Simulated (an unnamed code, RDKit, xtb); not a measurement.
# C6H6FNS: which of the isomers drawn lies lowest?

A sample of isomers of C6H6FNS is drawn. Aim: find which of them has the lowest free energy at 298.15 K, then its properties. The sample is small against all isomers, and the most stable one of this formula need not be in it.

The funnel: GFN2-xTB relaxations, single points with a density functional, relaxations at PBE0-D3(BJ)/def2-SVP, harmonic vibrations (at GFN2-xTB), and a last energy at a higher level. All values are calculated.

1 further run of the same task is left out (set aside as unsound or not needed).

### Step 1. Possible bonding patterns

Isomers were taken from a list of plausible structures; this is a sample, not all of them. That gives 14 candidates.

```csv
label,SMILES,spin
c011,N#CC1=CCC[C@H](F)S1,singlet
c068,N#C[C@@H]1S[C@]2(F)C[C@H]1C2,singlet
c084,N#C[C@]12C[C@](F)(C1)[C@@H]2S,singlet
c157,N#CCC1=CSC[C@@H]1F,singlet
c320,C=C(C)c1scnc1F,singlet
c362,CSC1=C(F)[C@@H]1CC#N,singlet
c367,N#C[C@@H]1CC=CS[C@H]1F,singlet
c369,C=C[C@](C)(F)C(=S)C#N,singlet
c371,C[C@@]1(F)CC(=S)[C@@H]1C#N,singlet
c475,C/N=C\c1ccc(F)s1,singlet
c572,C=C[C@H](F)c1nccs1,singlet
c648,CSc1ccc(F)cn1,singlet
c817,C[C@H](CF)C(=C=S)C#N,singlet
c891,C/N=C\C#CC(=S)CF,singlet
```

Candidates are built by distance geometry, with a force field where one applies, in up to four conformers (letters a to d).

### Step 2. Search with GFN2-xTB

All 31 starts are relaxed the same way. One of them, c068a (taken from a list of plausible isomers, embedded by distance geometry and MMFF94), in full:

Input file start.xyz:

```xyz
15
c068a
C     -0.608729    -0.394071    -1.961018
C     -0.559874     0.051830    -0.590568
C      1.346322     1.318256     0.533993
C      1.932625     0.093584    -0.223047
C      0.583790    -0.575276     0.171852
C      0.805806     0.269042     1.495223
F      2.151557     2.331027     0.958027
N     -0.685724    -0.861161    -2.990614
S     -0.115137     1.894139    -0.468893
H     -1.528262    -0.062153    -0.032157
H      2.867178    -0.310115     0.211686
H      2.152128     0.219327    -1.319794
H      0.608343    -1.642375     0.248726
H     -0.116700     0.543065     2.097913
H      1.556742    -0.141117     2.206037
```

On the command line:

```bash
$ xtb start.xyz --gfn 2 --opt
```

The program printed, shortened:

```text
* xtb version 6.7.1
[...]
          :  # basis functions                  48          :
[...]
          :  # electrons                        48          :
[...]
          :  Hamiltonian                  GFN2-xTB          :
[...]
          :  net charge                          0          :
          :  unpaired electrons                  0          :
[...]
   *** convergence criteria satisfied after 11 iterations ***
[...]
   *** GEOMETRY OPTIMIZATION CONVERGED AFTER 10 ITERATIONS ***
[...]
   *** convergence criteria satisfied after 3 iterations ***
[...]
         ::                     SUMMARY                     ::
         :::::::::::::::::::::::::::::::::::::::::::::::::::::
         :: total energy             -26.746145928911 Eh    ::
         :: gradient norm              0.000446230898 Eh/a0 ::
         :: HOMO-LUMO gap              3.285829458381 eV    ::
         ::.................................................::
         :: SCC energy               -27.063606219224 Eh    ::
         :: -> isotropic ES            0.023235752181 Eh    ::
         :: -> anisotropic ES          0.002234414381 Eh    ::
         :: -> anisotropic XC          0.022020800495 Eh    ::
         :: -> dispersion             -0.013207281450 Eh    ::
         :: repulsion energy           0.317460290313 Eh    ::
         :: add. restraining           0.000000000000 Eh    ::
         :: total charge              -0.000000000000 e     ::
         :::::::::::::::::::::::::::::::::::::::::::::::::::::
[...]
        24        2.0000           -0.3874007             -10.5417 (HOMO)
        25                         -0.2666487              -7.2559 (LUMO)
[...]
     #   Z          covCN         q      C6AA      α(0)
     1   6          1.949     0.114    28.259     8.585
     2   6          3.867     0.024    20.120     6.378
     3   6          4.135     0.219    17.107     5.874
     4   6          4.129    -0.069    21.724     6.620
     5   6          4.384    -0.009    20.657     6.455
     6   6          4.134    -0.072    21.786     6.629
     7   9          0.792    -0.215    11.391     3.987
     8   7          0.911    -0.208    25.525     7.307
     9  16          2.267    -0.149   147.325    20.429
    10   1          0.924     0.075     2.031     2.228
    11   1          0.925     0.061     2.189     2.314
    12   1          0.925     0.059     2.215     2.327
    13   1          0.925     0.052     2.299     2.371
    14   1          0.925     0.056     2.249     2.345
[...]
     #   Z sym  total        # sym  WBO       # sym  WBO       # sym  WBO
 ---------------------------------------------------------------------------
     1   6      3.950 --     8      2.846     2      1.055
     2   6      3.984 --     1      1.055     5      0.966    10      0.942
                             9      0.936
     3   6      3.891 --     4      0.976     6      0.975     7      0.964
                             9      0.931
     4   6      3.984 --     5      0.987     3      0.976    12      0.975
                            11      0.969
     5   6      3.984 --     4      0.987     6      0.986     2      0.966
                            13      0.964
     6   6      3.984 --     5      0.986    14      0.976     3      0.975
                            15      0.968
     7   9      1.084 --     3      0.964
     8   7      3.016 --     1      2.846
[...]
molecular dipole:
                 x           y           z       tot (Debye)
 q only:       -0.026      -0.893       0.890
   full:        0.087      -1.001       1.425       4.433
molecular quadrupole (traceless):
[...]
          | TOTAL ENERGY              -26.746145928911 Eh   |
          | GRADIENT NORM               0.000446230898 Eh/α |
          | HOMO-LUMO GAP               3.285829458381 eV   |
           -------------------------------------------------
[...]
```

### Step 3. Distinct minima at GFN2-xTB

31 of the 31 relaxations converged; 1 ended on a minimum already found. 30 distinct structures remain, the lowest 22 here:

```csv
label,start,SMILES after,spin,energy (kcal/mol)
c648a,drawn,CSc1ccc(F)cn1,singlet,0.0
c320b,drawn,C=C(C)c1scnc1F,singlet,10.1
c320a,drawn,C=C(C)c1scnc1F,singlet,10.3
c475b,drawn,C/N=C\c1ccc(F)s1,singlet,20.2
c572b,drawn,C=C[C@H](F)c1nccs1,singlet,20.4
c572a,drawn,C=C[C@H](F)c1nccs1,singlet,20.5
c572c,drawn,C=C[C@H](F)c1nccs1,singlet,20.8
c475a,drawn,C/N=C\c1ccc(F)s1,singlet,21.3
c572d,drawn,C=C[C@H](F)c1nccs1,singlet,21.4
c157a,drawn,N#CCC1=CSC[C@@H]1F,singlet,26.6
c157b,drawn,N#CCC1=CSC[C@@H]1F,singlet,27.3
c157c,drawn,N#CCC1=CSC[C@@H]1F,singlet,28.4
c011a,drawn,N#CC1=CCC[C@H](F)S1,singlet,28.5
c068a,drawn,N#C[C@@H]1S[C@]2(F)C[C@H]1C2,singlet,29.9
c011b,drawn,N#CC1=CCC[C@H](F)S1,singlet,30.0
c367a,drawn,N#C[C@@H]1CC=CS[C@H]1F,singlet,31.6
c371a,drawn,C[C@@]1(F)CC(=S)[C@@H]1C#N,singlet,38.7
c817a,drawn,C[C@H](CF)C(=C=S)C#N,singlet,46.2
c817c,drawn,C[C@H](CF)C(=C=S)C#N,singlet,46.7
c817b,drawn,C[C@H](CF)C(=C=S)C#N,singlet,46.7
c817d,drawn,C[C@H](CF)C(=C=S)C#N,singlet,48.1
c369a,drawn,C=C[C@](C)(F)C(=S)C#N,singlet,57.3
```

### Step 4. Second filter: single points

A choice of the minima (the low ones first, few conformers of a pattern, up to a cap) and the lowest that fell apart get a single point at r2SCAN-D4/def2-SVP on the tight-binding geometry, and one at HF/STO-3G for comparison. The lowest singlets are also tried as triplets at the same geometry (label ending in t). Within 30 kcal/mol but not screened, among others: c572c, c572d, c157c. The first, c648a:

Input file input.yaml:

```yaml
crystal:
  periodic: [false, false, false]
  atoms:
    - {symbol: C, position_ang: [0.113080, 2.586111, 0.911063]}
    - {symbol: C, position_ang: [0.340845, -0.138612, 1.020886]}
    - {symbol: C, position_ang: [0.387481, -1.432230, 1.550324]}
    - {symbol: C, position_ang: [0.592754, -2.483757, 0.684477]}
    - {symbol: C, position_ang: [0.741150, -2.189483, -0.666530]}
    - {symbol: C, position_ang: [0.681749, -0.879645, -1.103613]}
    - {symbol: F, position_ang: [0.943910, -3.186335, -1.550543]}
    - {symbol: "N", position_ang: [0.484152, 0.125351, -0.268312]}
    - {symbol: S, position_ang: [0.080468, 1.217607, 2.097904]}
    - {symbol: H, position_ang: [1.082550, 2.607658, 0.424999]}
    - {symbol: H, position_ang: [-0.672203, 2.434316, 0.178301]}
    - {symbol: H, position_ang: [-0.056385, 3.494321, 1.479625]}
    - {symbol: H, position_ang: [0.263480, -1.585001, 2.609961]}
    - {symbol: H, position_ang: [0.639549, -3.505672, 1.026575]}
    - {symbol: H, position_ang: [0.795252, -0.624867, -2.147623]}
basis:
  gaussian:
    orbitals: def2-SVP
hamiltonian:
  xc: {name: r2SCAN}
  dispersion: d4
scf:
  lower_state_search: off
```

On the command line:

```bash
$ dft run input.yaml --threads 4 --pin off --max-ram 7830MiB --events-out events.jsonl --progress --plain --runs-dir runs
```

The program printed, shortened:

```text
Warning: RAYON_NUM_THREADS=4 ignored (pool sized by the plan → 4); use --threads N
Functional definition: r2SCAN
  name "r2SCAN"
[...]
1821 factors; their error is unknown
[...]
mean field -21344.07536089 eV, -784.3803019787 hartree, gradient 5.8e-6 eV, S^2 0.000000; 0 other end points of the search recorded, 0 dependent functions left out
reference -21344.07537099 eV, -784.3803023501 hartree; 37, 37 occupied and 123, 123 virtual orbitals, 1821 factors
Total energy: -21344.19500437 eV, -784.3846987957 hartree
Checks for a lower state left out: stability, starts, cluster_reference, orbital_swaps, neighbouring_geometries, increment
```

It took 2.7 s on 4 threads of Arm Neoverse V1, shared host; peak memory 0.23 GiB.

Relative energies in kcal/mol, each column from its lowest structure that stays in one piece:

```csv
label,SMILES,spin,GFN2-xTB,HF/STO-3G,r2SCAN-D4/def2-SVP
c648a,CSc1ccc(F)cn1,singlet,0.0,1.0,0.0
c320b,C=C(C)c1scnc1F,singlet,10.1,21.3,12.1
c320a,C=C(C)c1scnc1F,singlet,10.3,21.9,12.4
c011a,N#CC1=CCC[C@H](F)S1,singlet,28.5,0.8,20.5
c572a,C=C[C@H](F)c1nccs1,singlet,20.5,33.5,21.3
c572b,C=C[C@H](F)c1nccs1,singlet,20.4,34.2,22.7
c011b,N#CC1=CCC[C@H](F)S1,singlet,30.0,3.6,23.9
c157b,N#CCC1=CSC[C@@H]1F,singlet,27.3,4.9,24.1
c157a,N#CCC1=CSC[C@@H]1F,singlet,26.6,5.0,24.4
c475b,C/N=C\c1ccc(F)s1,singlet,20.2,29.8,25.7
c475a,C/N=C\c1ccc(F)s1,singlet,21.3,30.2,27.5
c068a,N#C[C@@H]1S[C@]2(F)C[C@H]1C2,singlet,29.9,0.0,36.9
c320bt,C=C(C)c1scnc1F,triplet,–,–,75.9
c648at,CSc1ccc(F)cn1,triplet,–,–,81.0
```

### Step 5. Refinement at PBE0-D3(BJ)/def2-SVP

3 candidates are relaxed at PBE0-D3(BJ)/def2-SVP (chosen among the lowest in one piece, one conformer a pattern). The first, c648a:

input.yaml, as its differences from that of step 4:

```diff
@@ -19,8 +19,6 @@
 basis:
-  gaussian:
-    orbitals: def2-SVP
-hamiltonian:
-  xc: {name: r2SCAN}
-  dispersion: d4
-scf:
-  lower_state_search: off
+  gaussian: {orbitals: def2-SVP}
+relax: {f_tol: 0.006}
+scf: {lower_state_search: off}
+total_charge: 0
+hamiltonian: {xc: {name: PBE0}, dispersion: d3bj}
```

On the command line:

```bash
$ dft run input.yaml --threads 4 --pin off --max-ram 7830MiB --events-out events.jsonl --progress --plain --runs-dir runs
```

The program printed, shortened:

```text
Warning: RAYON_NUM_THREADS=4 ignored (pool sized by the plan → 4); use --threads N
[...]
Functional definition: PBE0
  name "PBE0"
[...]
1812 factors; integrals over basis functions are off by at most 3.5e-4 eV
[...]
mean field -21335.03788547 eV, -784.0481808828 hartree, gradient 4.0e-6 eV, S^2 0.000000; 0 other end points of the search recorded, 0 dependent functions left out
[...]
reference -21335.03791362 eV, -784.0481819174 hartree; 37, 37 occupied and 123, 123 virtual orbitals, 1812 factors
relax step   1: F+E_penalty+E_count = -21335.42970141 eV  Δ(F+E_penalty+E_count) = +0.000e0 eV  max|allowed force component| = 8.012e-1 eV/Å  Δτ_max = 0.0000 Å  (18 SCF iters, accepted)
[...]
relax step   5: F+E_penalty+E_count = -21335.48251828 eV  Δ(F+E_penalty+E_count) = -2.067e-6 eV  max|allowed force component| = 1.101e-2 eV/Å  Δτ_max = 0.0027 Å  (13 SCF iters, accepted)
[...]
Atom 6 at     0.948090    -3.217420    -1.536731 Å, force    -0.000026    -0.000003    -0.001290 eV/Å
Atom 7 at     0.490750     0.111498    -0.302251 Å, force     0.000295     0.000276    -0.002542 eV/Å
Atom 8 at     0.078362     1.225551     2.094941 Å, force     0.000338    -0.000764    -0.002329 eV/Å
Atom 9 at     1.073643     2.668334     0.430240 Å, force     0.000058    -0.001092     0.000563 eV/Å
Atom 10 at    -0.692375     2.508879     0.197140 Å, force    -0.000259    -0.000767     0.000513 eV/Å
Atom 11 at    -0.055876     3.508135     1.552533 Å, force     0.000011     0.001682    -0.000527 eV/Å
Atom 12 at     0.260555    -1.578953     2.611261 Å, force     0.000834     0.000370    -0.000416 eV/Å
Atom 13 at     0.638399    -3.520752     1.042828 Å, force    -0.000430     0.001023     0.000578 eV/Å
Atom 14 at     0.810335    -0.698682    -2.195845 Å, force    -0.000606    -0.000982     0.000123 eV/Å
Dipole moment:    -0.010647    -0.007212     0.086280 e Å
Checks for a lower state left out: stability, starts, cluster_reference, orbital_swaps, neighbouring_geometries, increment
```

Wall time 18 s (4 threads of Arm Neoverse V1, shared host); peak memory 0.46 GiB.

Energy change by step (eV): 0.0000, -0.0463, -0.0526, -0.0528, -0.0528, -0.0528.

After the run. Bond lengths: C2–C3 1.407 Å, C3–C4 1.385 Å, C4–C5 1.393 Å, C5–C6 1.387 Å, C5–F7 1.330 Å, C2–N8 1.326 Å, C6–N8 1.331 Å, C1–S9 1.799 Å, C2–S9 1.762 Å, C1–H10 1.098 Å, C1–H11 1.098 Å, C1–H12 1.098 Å, C3–H13 1.092 Å, C4–H14 1.092 Å, C6–H15 1.095 Å. Some angles: C2–C3–C4 118.5°, C3–C2–N8 122.6°, C3–C2–S9 118.0°, N8–C2–S9 119.4°, C3–C4–C5 118.1°, C4–C5–C6 119.7°, C4–C5–F7 120.2°, C6–C5–F7 120.1°, C5–C6–N8 122.1°, C2–N8–C6 119.1°.

### Step 6. The relaxed candidates

```csv
label,spin,r2SCAN-D4/def2-SVP (kcal/mol),"PBE0-D3(BJ)/def2-SVP, relaxed (kcal/mol)",time
c648a,singlet,0.0,0.0,18 s
c320b,singlet,12.1,13.1,22 s
c011a,singlet,20.5,19.7,28 s
```

c648a: Bond lengths: C2–C3 1.407 Å, C3–C4 1.385 Å, C4–C5 1.393 Å, C5–C6 1.387 Å, C5–F7 1.330 Å, C2–N8 1.326 Å, C6–N8 1.331 Å, C1–S9 1.799 Å, C2–S9 1.762 Å, C1–H10 1.098 Å, C1–H11 1.098 Å, C1–H12 1.098 Å, C3–H13 1.092 Å, C4–H14 1.092 Å, C6–H15 1.095 Å. Some angles: C2–C3–C4 118.5°, C3–C2–N8 122.6°, C3–C2–S9 118.0°, N8–C2–S9 119.4°, C3–C4–C5 118.1°, C4–C5–C6 119.7°, C4–C5–F7 120.2°, C6–C5–F7 120.1°, C5–C6–N8 122.1°, C2–N8–C6 119.1°.

c320b: Bond lengths: C1–C2 1.344 Å, C2–C3 1.502 Å, C2–C4 1.463 Å, C4–C6 1.381 Å, C6–F7 1.320 Å, C5–N8 1.299 Å, C6–N8 1.345 Å, C4–S9 1.737 Å, C5–S9 1.722 Å, C1–H10 1.093 Å, C1–H11 1.092 Å, C3–H12 1.098 Å, C3–H13 1.100 Å, C3–H14 1.100 Å, C5–H15 1.092 Å. Some angles: C1–C2–C3 121.3°, C1–C2–C4 121.6°, C3–C2–C4 117.1°, C2–C4–C6 130.2°, C2–C4–S9 123.2°, C6–C4–S9 106.6°, C4–C6–F7 124.0°, C4–C6–N8 118.3°, F7–C6–N8 117.6°, C5–N8–C6 109.9°.

c011a: Bond lengths: C1–C2 1.429 Å, C2–C3 1.348 Å, C3–C4 1.491 Å, C4–C5 1.521 Å, C5–C6 1.514 Å, C6–F7 1.371 Å, C1–N8 1.160 Å, C2–S9 1.772 Å, C6–S9 1.810 Å, C3–H10 1.094 Å, C4–H11 1.106 Å, C4–H12 1.101 Å, C5–H13 1.101 Å, C5–H14 1.101 Å, C6–H15 1.102 Å. Some angles: C1–C2–C3 120.8°, C1–C2–S9 113.0°, C3–C2–S9 126.2°, C2–C1–N8 179.1°, C2–C3–C4 124.6°, C3–C4–C5 113.6°, C4–C5–C6 111.7°, C5–C6–F7 108.9°, C5–C6–S9 112.8°, F7–C6–S9 111.0°.

### Step 7. Vibrations and thermal terms

The lowest few in one piece go on as finalists. In this search the thermal terms come from GFN2-xTB at its own nearest minimum. The first, c648a:

Input file start.xyz:

```xyz
15
c648a
C      0.105641     2.607785     0.944426
C      0.342505    -0.125039     0.994039
C      0.387022    -1.422345     1.537874
C      0.593829    -2.491102     0.681773
C      0.747224    -2.223161    -0.676350
C      0.689729    -0.912965    -1.128383
F      0.948090    -3.217420    -1.536731
N      0.490750     0.111498    -0.302251
S      0.078362     1.225551     2.094941
H      1.073643     2.668334     0.430240
H     -0.692375     2.508879     0.197140
H     -0.055876     3.508135     1.552533
H      0.260555    -1.578953     2.611261
H      0.638399    -3.520752     1.042828
H      0.810335    -0.698682    -2.195845
```

On the command line:

```bash
$ xtb start.xyz --gfn 2 --ohess tight
```

The program printed, shortened:

```text
* xtb version 6.7.1
[...]
          :  # basis functions                  48          :
[...]
          :  # electrons                        48          :
[...]
          :  Hamiltonian                  GFN2-xTB          :
[...]
          :  net charge                          0          :
          :  unpaired electrons                  0          :
[...]
   *** convergence criteria satisfied after 12 iterations ***
[...]
   *** GEOMETRY OPTIMIZATION CONVERGED AFTER 7 ITERATIONS ***
[...]
   *** convergence criteria satisfied after 3 iterations ***
[...]
         ::                     SUMMARY                     ::
         :::::::::::::::::::::::::::::::::::::::::::::::::::::
         :: total energy             -26.793832111538 Eh    ::
         :: gradient norm              0.000114585137 Eh/a0 ::
         :: HOMO-LUMO gap              2.976244318123 eV    ::
         ::.................................................::
         :: SCC energy               -27.125323806453 Eh    ::
         :: -> isotropic ES            0.020788500499 Eh    ::
         :: -> anisotropic ES         -0.001343973655 Eh    ::
         :: -> anisotropic XC          0.013671992900 Eh    ::
         :: -> dispersion             -0.012771711013 Eh    ::
         :: repulsion energy           0.331491694915 Eh    ::
         :: add. restraining           0.000000000000 Eh    ::
         :: total charge              -0.000000000000 e     ::
         :::::::::::::::::::::::::::::::::::::::::::::::::::::
[...]
        24        2.0000           -0.3771021             -10.2615 (HOMO)
        25                         -0.2677271              -7.2852 (LUMO)
[...]
molecular dipole:
                 x           y           z       tot (Debye)
 q only:       -0.115       0.712       0.393
   full:       -0.053       0.384       0.146       1.053
molecular quadrupole (traceless):
[...]
          | TOTAL ENERGY              -26.793832111539 Eh   |
          | TOTAL ENTHALPY            -26.678755564031 Eh   |
          | TOTAL FREE ENERGY         -26.722664947218 Eh   |
          | GRADIENT NORM               0.000114595743 Eh/α |
[...]
```

### Step 8. Thermal terms of the finalists

As xtb prints them, at 298.15 K, with its own treatment of low modes:

```csv
label,SMILES,spin,lowest mode (cm⁻¹),zero-point (kcal/mol),G − E (kcal/mol)
c648a,CSc1ccc(F)cn1,singlet,74,66.1,44.7
c320b,C=C(C)c1scnc1F,singlet,40,66.3,45.2
c011a,N#CC1=CCC[C@H](F)S1,singlet,48,66.8,45.6
```

### Step 9. The final energy

Each finalist gets a single point at CCSD(T)/def2-SVP + MP2/def2-TZVPP - MP2/def2-SVP.

c648a, CCSD(T)/def2-SVP:

Input file input.yaml:

```yaml
crystal:
  periodic: [false, false, false]
  atoms:
    - {symbol: C, position_ang: [0.105641, 2.607785, 0.944426]}
    - {symbol: C, position_ang: [0.342505, -0.125039, 0.994039]}
    - {symbol: C, position_ang: [0.387022, -1.422345, 1.537874]}
    - {symbol: C, position_ang: [0.593829, -2.491102, 0.681773]}
    - {symbol: C, position_ang: [0.747224, -2.223161, -0.676350]}
    - {symbol: C, position_ang: [0.689729, -0.912965, -1.128383]}
    - {symbol: F, position_ang: [0.948090, -3.217420, -1.536731]}
    - {symbol: "N", position_ang: [0.490750, 0.111498, -0.302251]}
    - {symbol: S, position_ang: [0.078362, 1.225551, 2.094941]}
    - {symbol: H, position_ang: [1.073643, 2.668334, 0.430240]}
    - {symbol: H, position_ang: [-0.692375, 2.508879, 0.197140]}
    - {symbol: H, position_ang: [-0.055876, 3.508135, 1.552533]}
    - {symbol: H, position_ang: [0.260555, -1.578953, 2.611261]}
    - {symbol: H, position_ang: [0.638399, -3.520752, 1.042828]}
    - {symbol: H, position_ang: [0.810335, -0.698682, -2.195845]}
basis:
  gaussian:
    orbitals: def2-SVP
correlation:
  method: ccsd_t
  frozen_orbitals: {S: 5, F: 1, "N": 1, C: 1, H: 0}
```

On the command line:

```bash
$ dft run input.yaml --threads 4 --pin off --max-ram 7830MiB --events-out events.jsonl --progress --plain --runs-dir runs
```

The program printed, shortened:

```text
Warning: RAYON_NUM_THREADS=4 ignored (pool sized by the plan → 4); use --threads N
Functional definition: HF
  name "HF"
[...]
1617 factors; integrals over basis functions are off by at most 1.5e-3 eV
[...]
mean field -21270.68624896 eV, -781.6833018602 hartree, gradient 9.5e-7 eV, S^2 0.000000; 0 other end points of the search recorded, 0 dependent functions left out; unrestricted orbitals would lower it
13 core orbitals not correlated: weight in the atoms' cores, before any rotation towards them, 1.000 or more for the frozen orbitals, at most 0.000 for the correlated occupied ones
reference -21270.68624896 eV, -781.6833018602 hartree; 24, 24 occupied and 123, 123 virtual orbitals, 1617 factors
second order -34.23108118 eV of doubles, -0.00000000 eV of singles
cycle   1  -34.42196581 eV  change   -1.9e-1 eV  update   1.5e-1
[...]
cycle   9  -35.60543925 eV  change    5.8e-6 eV  update   5.6e-5
perturbative correction -1.40914289 eV, -0.0517850461 hartree
Total energy: -21307.70083110 eV, -783.0435626645 hartree
```

Run time: 62 s. Hardware: 4 threads of Arm Neoverse V1, shared host; peak memory 1.8 GiB.

[end of part 1 of 2]
